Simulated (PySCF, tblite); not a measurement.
# C₅H₉FGe: geometry, infrared bands and NMR shifts

Aim: predict the infrared bands and NMR shifts of C₅H₉FGe (`FCC1=[CH][GeH2][CH2]C1`).

Computed with tblite 0.8.0 and PySCF 2.14.0, with density-fitted response routines of our own, on a single molecule in the gas phase. Atoms are numbered from 0 throughout.

## (1) The molecule as given

16 atoms, charge 0, multiplicity 1; geometry from: force field or distance geometry start.

Bonds of the start (Å): F0–C1 1.36, C1–C2 1.51, C2–C3 1.32, C3–Ge4 1.96, Ge4–C5 1.99, C5–C6 1.52, C6–C2 1.46, C1–H7 1.11, C1–H8 1.10, C3–H9 1.08, Ge4–H10 1.53, Ge4–H11 1.51, C5–H12 1.11, C5–H13 1.08, C6–H14 1.13, C6–H15 1.11.

## (2) Relaxing the molecule with GFN2-xTB

Job settings and geometry (Å):

```
{"job": {"kind": "relax", "xc": "GFN2-xTB", "basis": "xTB"}, "charge": 0, "multiplicity": 1}
F      2.547200     1.438100     1.026500
C      2.187100     0.367000     0.262100
C      0.694900     0.259500     0.093800
C     -0.116800     1.161500     0.623500
Ge    -1.921600     0.590200     0.129100
C     -1.258400    -1.261500    -0.157800
C      0.073700    -0.792400    -0.713600
H      2.518800    -0.560700     0.781100
H      2.694300     0.392700    -0.710500
H      0.146300     2.009600     1.233000
H     -2.283500     1.283800    -1.186200
H     -2.919100     0.685100     1.261100
H     -1.078700    -1.745500     0.827300
H     -1.858500    -1.806100    -0.871800
H     -0.196600    -0.362400    -1.722500
H      0.763200    -1.649900    -0.886800
```

On the command line:

```
OMP_NUM_THREADS=1 python probes_run.py task.json out
```

One launch serves the whole session: the jobs run in the order shown.

The log of the run:

```text
step      E/eV     max force
  0    -595.71758    2.667
  1    -595.87570    0.663
  2    -595.92676    0.537
  3    -595.98938    0.611
  4    -596.01112    0.570
  5    -596.02850    0.350
  6    -596.04608    0.428
  7    -596.06719    0.414
  8    -596.07865    0.244
  9    -596.08559    0.201
 10    -596.09135    0.255
 11    -596.09705    0.258
 12    -596.10188    0.171
 13    -596.10570    0.136
 14    -596.10860    0.136
 15    -596.11134    0.135
 16    -596.11439    0.130
 17    -596.11786    0.129
 18    -596.12158    0.156
 19    -596.12520    0.149
 20    -596.12882    0.153
 21    -596.13289    0.164
 22    -596.13749    0.197
 23    -596.14223    0.205
 24    -596.14647    0.183
 25    -596.14971    0.141
 26    -596.15246    0.137
 27    -596.15546    0.135
 28    -596.15849    0.144
 29    -596.16115    0.127
 30    -596.16342    0.108
 31    -596.16568    0.134
 32    -596.16817    0.131
 33    -596.17064    0.149
 34    -596.17272    0.123
 35    -596.17427    0.084
 36    -596.17532    0.082
 37    -596.17597    0.078
 38    -596.17657    0.090
 39    -596.17708    0.062
 40    -596.17774    0.081
 41    -596.17810    0.062
 42    -596.17848    0.043
 43    -596.17870    0.042
 44    -596.17893    0.043
 45    -596.17917    0.045
 46    -596.17944    0.047
 47    -596.17966    0.037
 48    -596.17985    0.036
 49    -596.17999    0.028
 50    -596.18012    0.033
 51    -596.18022    0.026
 52    -596.18028    0.020
 53    -596.18033    0.018
 54    -596.18037    0.017
 55    -596.18043    0.021
 56    -596.18048    0.015
 57    -596.18052    0.016
 58    -596.18055    0.017
 59    -596.18059    0.013
 60    -596.18063    0.016
 61    -596.18068    0.020
 62    -596.18074    0.030
 63    -596.18081    0.029
 64    -596.18087    0.020
 65    -596.18094    0.020
 66    -596.18100    0.020
 67    -596.18106    0.024
 68    -596.18111    0.022
 69    -596.18115    0.017
 70    -596.18119    0.011
 71    -596.18121    0.010
```

Relaxation path: (not every step is listed)

```
step  energy from step 0 (eV)  largest force (eV/Å)
   0                   0.0000                2.6673
   1                  -0.1581                0.6626
   2                  -0.2092                0.5371
   3                  -0.2718                0.6110
   4                  -0.2935                0.5701
   5                  -0.3109                0.3504
   6                  -0.3285                0.4285
   7                  -0.3496                0.4137
   8                  -0.3611                0.2439
  13                  -0.3881                0.1359
  18                  -0.4040                0.1559
  23                  -0.4247                0.2050
  28                  -0.4409                0.1443
  33                  -0.4531                0.1491
  38                  -0.4590                0.0901
  43                  -0.4611                0.0416
  48                  -0.4623                0.0361
  53                  -0.4628                0.0179
  58                  -0.4630                0.0171
  63                  -0.4632                0.0292
  66                  -0.4634                0.0203
  67                  -0.4635                0.0245
  68                  -0.4635                0.0224
  69                  -0.4636                0.0175
  70                  -0.4636                0.0112
  71                  -0.4636                0.0100
```

Distances of close pairs at the start and the end, largest changes first:

```
   bond  before (Å)  after (Å)  change (Å)
  C2–C6       1.464      1.508      +0.044
 C6–H14       1.130      1.094      -0.036
Ge4–H10       1.530      1.506      -0.024
 C5–H12       1.112      1.091      -0.021
 C6–H15       1.114      1.093      -0.021
 C3–Ge4       1.957      1.938      -0.019
  C5–C6       1.518      1.533      +0.016
  C1–H7       1.114      1.098      -0.016
```

The next job starts from the end point, and lists it.

## (3) Vibrational analysis with GFN2-xTB

Job settings and geometry (Å):

```
{"job": {"kind": "ir", "xc": "GFN2-xTB", "basis": "xTB"}, "charge": 0, "multiplicity": 1}
F      2.599541     1.528430     0.850433
C      2.193752     0.383730     0.213727
C      0.701772     0.282051     0.120704
C     -0.153973     1.179028     0.600411
Ge    -1.977284     0.628022     0.244426
C     -1.305372    -1.144522    -0.341178
C      0.185137    -0.923108    -0.625019
H      2.609798    -0.458588     0.781897
H      2.646733     0.400402    -0.786246
H      0.185824     2.065393     1.108533
H     -2.673317     1.432508    -0.821789
H     -2.899379     0.606024     1.432042
H     -1.422605    -1.855996     0.477404
H     -1.809192    -1.567054    -1.207791
H      0.336964    -0.740396    -1.692859
H      0.774004    -1.806979    -0.366105
```

The log of the run:

```text
mode    cm-1     km/mol
  1      66.3      5.97
  2     105.7      0.82
  3     150.0      2.29
  4     172.6      5.36
  5     328.5     11.69
  6     392.1      6.25
  7     395.8     21.76
  8     436.3     21.23
  9     522.2     11.04
 10     539.6     21.13
 11     598.6    112.56
 12     630.7     53.88
 13     726.4     33.56
 14     753.3    108.45
 15     789.8      7.89
 16     848.8    238.61
 17     890.4     18.41
 18     926.2      5.52
 19     962.1      3.78
 20    1010.4     41.66
 21    1063.6     39.89
 22    1098.8      7.00
 23    1120.3      2.53
 24    1161.5     10.30
 25    1205.9      4.74
 26    1210.4      4.34
 27    1247.1      1.35
 28    1312.4      3.18
 29    1329.5      4.10
 30    1426.2      2.05
 31    1458.8      1.12
 32    1479.9      3.87
 33    1668.7     45.24
 34    1939.9    310.21
 35    1996.6    521.51
 36    2899.4     23.11
 37    2916.0     28.28
 38    2934.9     25.29
 39    2960.5     52.25
 40    2968.3     53.35
 41    3001.9     32.29
 42    3098.4     16.56
```

Which atoms move in the most intense modes:

```
cm⁻¹  km/mol                                atoms
 599   112.6                   H10 52 %, H11 32 %
 631    53.9          C5 46 %, H12 11 %, H11 11 %
 753   108.5  C3 21 %, H13 16 %, C5 14 %, H9 11 %
 849   238.6                   H11 47 %, H10 47 %
1940   310.2                   H10 64 %, H11 35 %
1997   521.5                   H11 63 %, H10 35 %
2960    52.2         H15 51 %, H14 31 %, H12 13 %
2968    53.4                   H12 73 %, H15 15 %
```

## (4) Nuclear shieldings: PBE0/pcSseg-1

Same as in step 3 but for these lines:

```diff
@@ -1,2 +1,2 @@
-{"job": {"kind": "ir", "xc": "GFN2-xTB", "basis": "xTB"}, "charge": 0, "multiplicity": 1}
+{"job": {"kind": "nmr", "xc": "PBE0", "basis": "pcSseg-1"}, "charge": 0, "multiplicity": 1}
 F      2.599541     1.528430     0.850433
```

With the program's defaults for keys left out, this is: GIAO PBE0/pcSseg-1 NMR shielding, non-relativistic, gas phase.

The log of the run:

```text
coarse grid: 60864 points
cycle   1  E = -2371.8186574200  dE =  1.617e-01  |g| = 9.959e-01  |ddm| = 3.729e+00
cycle   2  E = -2371.7505518933  dE =  6.811e-02  |g| = 1.128e+00  |ddm| = 1.296e+00
cycle   3  E = -2371.9156666679  dE = -1.651e-01  |g| = 1.434e-01  |ddm| = 8.605e-01
cycle   4  E = -2371.9187237352  dE = -3.057e-03  |g| = 7.450e-02  |ddm| = 1.523e-01
cycle   5  E = -2371.9197939756  dE = -1.070e-03  |g| = 1.273e-02  |ddm| = 7.151e-02
cycle   6  E = -2371.9198334440  dE = -3.947e-05  |g| = 4.136e-03  |ddm| = 1.443e-02
cycle   7  E = -2371.9198366317  dE = -3.188e-06  |g| = 5.229e-04  |ddm| = 3.417e-03
final grid: 129032 points
cycle   8  E = -2371.9198611757  dE = -2.598e-08  |g| = 6.396e-04  |ddm| = 2.122e-03
cycle   9  E = -2371.9198611140  dE =  6.165e-08  |g| = 8.775e-04  |ddm| = 1.390e-03
cycle  10  E = -2371.9198612637  dE = -1.496e-07  |g| = 4.396e-05  |ddm| = 7.677e-04
cycle  11  E = -2371.9198612641  dE = -4.648e-10  |g| = 1.471e-05  |ddm| = 6.209e-05
converged SCF energy = -2371.9198612641

GIAO shielding tensors (ppm)
atom      isotropic    diamagn.    paramagn.     s11        s22        s33       span
  0 F      423.810     470.324     -46.514    402.656    408.925    459.848     57.191
  1 C       98.518     239.439    -140.921     66.597     79.730    149.228     82.631
  2 C       18.947     263.891    -244.944    -95.399     30.356    121.884    217.283
  3 C       64.332     254.094    -189.763    -35.616     54.706    173.905    209.520
  4 Ge    1429.493    2754.327   -1324.834   1271.488   1446.984   1570.007    298.519
  5 C      176.982     249.474     -72.491    157.159    177.312    196.476     39.316
  6 C      151.478     248.270     -96.793    127.690    155.098    171.645     43.956
  7 H       26.483      27.697      -1.214     21.813     27.898     29.737      7.924
  8 H       26.492      27.624      -1.133     21.624     28.164     29.686      8.062
  9 H       25.242      32.310      -7.068     22.673     25.033     28.019      5.346
 10 H       27.046      28.726      -1.679     20.961     21.222     38.957     17.997
 11 H       27.084      28.655      -1.572     20.813     21.174     39.263     18.450
 12 H       30.482      30.189       0.293     24.393     28.247     38.806     14.412
 13 H       30.354      29.471       0.883     24.901     27.701     38.459     13.558
 14 H       29.414      31.031      -1.618     24.474     28.051     35.717     11.243
 15 H       29.420      31.226      -1.806     23.617     29.018     35.627     12.010
```

It took 23 s on 1 thread of Arm Neoverse V2, shared host; peak memory 0.98 GiB.

The references, computed at this level on geometries of the same kind, shield at (ppm): 1H TMS 31.72, 13C TMS 186.9, 19F CFCl3 170.9, 73Ge GeMe4 1331. Their shielding less the atom's gives the shift. The references are single molecules in the gas phase, so shifts against H2O, NH3, PH3, H3PO4 or CFCl3 are not on the usual liquid scales and can be off by tens of ppm. Atoms listed in one row are averaged.

```
   atoms                                                  environment  σ (ppm)  δ (ppm)
      C2                              fully substituted alkene carbon     18.9    168.0
      C3                                                    alkene CH     64.3    122.6
      C1                                  allylic sp3 CH2 bonded to F     98.5     88.4
      C6                                              allylic sp3 CH2    151.5     35.4
      C5                                         sp3 CH2 bonded to Ge    177.0      9.9
      H9                                     hydrogen on an alkene CH    25.24     6.48
  H7, H8                   hydrogen on an allylic sp3 CH2 bonded to F    26.49     5.23
H10, H11  hydrogen on a germanium bonded to 2 C, in a 5-membered ring    27.07     4.65
H14, H15                               hydrogen on an allylic sp3 CH2    29.42     2.30
H12, H13                          hydrogen on an sp3 CH2 bonded to Ge    30.42     1.30
      F0                                    fluorine on an sp3 carbon    423.8   -252.9
     Ge4           germanium bonded to 2 C, 2 H, in a 5-membered ring     1429      -99
```

The run also stored atomic charges by several schemes (e):

```
atoms  Mulliken    IAO  Hirshfeld  ESP fit
   F0     -0.33  -0.32      -0.11    -0.21
   C1      0.32   0.04       0.03    -0.07
   C2     -0.40   0.01       0.00     0.16
   C3     -0.31  -0.42      -0.16    -0.45
  Ge4      0.52   0.63       0.33     0.41
   C5     -0.47  -0.50      -0.15    -0.35
   C6     -0.14  -0.27      -0.07     0.00
```

Mayer bond orders: F0–C1 0.91, C1–C2 1.01, C2–C3 1.81, C3–Ge4 0.90, Ge4–C5 0.95, C5–C6 1.02, C6–C2 1.01.

Ring of atoms C2, C3, Ge4, C5, C6: NICS(0) -3.1, NICS(1) -3.5, NICS(1)zz -2.1 ppm (means of both faces).

## (5) What came out

| quantity | value |
| --- | --- |
| strongest single infrared mode (GFN2-xTB) | 1997 cm⁻¹, 522 km/mol |
| zero-point energy (GFN2-xTB) | 75.4 kcal/mol |
| 13C shifts against TMS (PBE0/pcSseg-1) | 168.0, 122.6, 88.4, 35.4, 9.9 ppm |
| 1H shifts against TMS (PBE0/pcSseg-1, means over atoms taken as alike) | 6.48, 5.23, 4.65, 2.30, 1.30 ppm |
| 19F shifts against CFCl3 (PBE0/pcSseg-1) | -252.9 ppm |
| 73Ge shifts against GeMe4 (PBE0/pcSseg-1) | -99 ppm |

**Reading.** Over 71 steps the energy fell by 0.464 eV; of the close pairs, C2–C6 changed most, 1.464 to 1.508 Å. All 42 modes are real, so the xTB geometry is a minimum. The strongest single mode, at 1997 cm⁻¹, moves mainly H11 and H10. GFN2-xTB is a fitted tight-binding method: band positions and strengths are rough. Its intensities can rank the bands wrongly. The most deshielded hydrogen is H9 (hydrogen on an alkene CH), at 6.48 ppm: attached to an sp2 carbon and in the plane of the double bond. At PBE0/pcSseg-1: The largest span, 299 ppm, is at Ge4, where the paramagnetic term is -1325 ppm. Spin-orbit coupling is left out, which matters for shieldings and couplings at and beside the heavy atoms.
